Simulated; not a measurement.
# Zn2CdH6: what a guessed cell relaxes into

Where does this trial cell of Zn2CdH6 go when cell and atoms are let free?

Method: DFT PBE, scalar-relativistic, plane waves, PAW.

2 further runs of the same task are left out: 1 that didn't finish, 1 set aside as unsound or not needed.

## Step 1: Starting point

It takes space group Fm-3m (No. 225, cubic). Conventional cell: a = 7.146 Å, b = 7.146 Å, c = 7.146 Å, α = 90.00°, β = 90.00°, γ = 90.00°. Zn (site symmetry -43m) has 12 H at 2.53 Å as nearest neighbours. Cd (site symmetry m-3m) has 6 H at 1.72 Å as nearest neighbours. Around H (site symmetry 4mm) lie 1 Cd at 1.72 Å.

Coordinates:

```
Zn Cd H
1.0
     0.00000    3.57297    3.57297
     3.57297    0.00000    3.57297
     3.57297    3.57297    0.00000
Zn Cd H
2 1 6
Direct
  0.25000 0.25000 0.25000
  0.75000 0.75000 0.75000
  0.00000 0.00000 0.00000
  0.76000 0.24000 0.24000
  0.24000 0.76000 0.24000
  0.24000 0.76000 0.76000
  0.76000 0.24000 0.76000
  0.24000 0.24000 0.76000
  0.76000 0.76000 0.24000
```

The cell is invented: species swapped into a database cell of Rb2PdCl6 (Fm-3m, No. 225), with Zn on the Rb sites, Cd on the Pd sites and H on the Cl sites. Lengths come from tabulated atomic sizes and are only a guess.

## Step 2: Probe: one point on a coarse mesh

File input.yaml:

```yaml
crystal:
  lattice:
    - [0.0, 3.57296934, 3.57296934]
    - [3.57296934, 0.0, 3.57296934]
    - [3.57296934, 3.57296934, 0.0]
  atoms:
    - { symbol: Zn, position: [0.25, 0.25, 0.25] }
    - { symbol: Zn, position: [0.75, 0.75, 0.75] }
    - { symbol: Cd, position: [0.0, 0.0, 0.0] }
    - { symbol: H, position: [0.76000001, 0.23999999, 0.23999999] }
    - { symbol: H, position: [0.23999999, 0.76000001, 0.23999999] }
    - { symbol: H, position: [0.23999999, 0.76000001, 0.76000001] }
    - { symbol: H, position: [0.76000001, 0.23999999, 0.76000001] }
    - { symbol: H, position: [0.23999999, 0.23999999, 0.76000001] }
    - { symbol: H, position: [0.76000001, 0.76000001, 0.23999999] }
basis:
  ecutwfc: 420
kpoints:
  mp_grid: { grid: [4, 4, 4] }
hamiltonian:
  xc: pbe
scf:
  occupations: { method: gaussian, width: 0.1 }
  lower_state_search: "off"
output:
  forces: true
  stress: true
  eigenvalues: true
```

Command:

```console
$ dft run input.yaml --threads 1 --pin off --max-ram 2048MiB --backend cpu --events-out ev --progress --plain --runs-dir out
```

Output (excerpt; [...] marks lines left out):

```text
[...]
SCF converged after 8 iterations
Free energy (F): -14979.121136 eV
[...]
E sigma→0 (E₀):  -14979.109839 eV
Entropy (-TS):   -0.022593 eV (-2.510 meV/atom)
Fermi energy:    6.632362 eV
[...]
--- Forces (eV/Å), atoms counted from 1 ---
  atom   1  Zn     0.00000000     0.00000000     0.00000000
  atom   2  Zn     0.00000000     0.00000000     0.00000000
  atom   3  Cd    -0.00000000     0.00000000    -0.00000000
  atom   4  H      1.61237900     0.00000000    -0.00000000
  atom   5  H     -0.00000000     1.61237900    -0.00000000
  atom   6  H     -1.61237900    -0.00000000    -0.00000000
  atom   7  H      0.00000000    -1.61237900     0.00000000
  atom   8  H      0.00000000     0.00000000     1.61237900
[...]
--- Stress (GPa, compression-positive) ---
        6.831119      -0.000000       0.000000
       -0.000000       6.831119      -0.000000
        0.000000      -0.000000       6.831119
  P = ⅓ Tr σ = 6.8311 GPa (68.311 kbar)
--- Band table (eV; the first three rows and the last of 8) ---
[...]
```

Wall time 3.7 s (1 thread of Arm Neoverse N1, shared host); peak memory 0.34 GiB.

From the probe: pressure 6.8 GPa, largest force 1.61 eV/Å, gap on this mesh none (metal). A guess like this is first relaxed loosely on the coarse mesh.

[end of part 1 of 4]
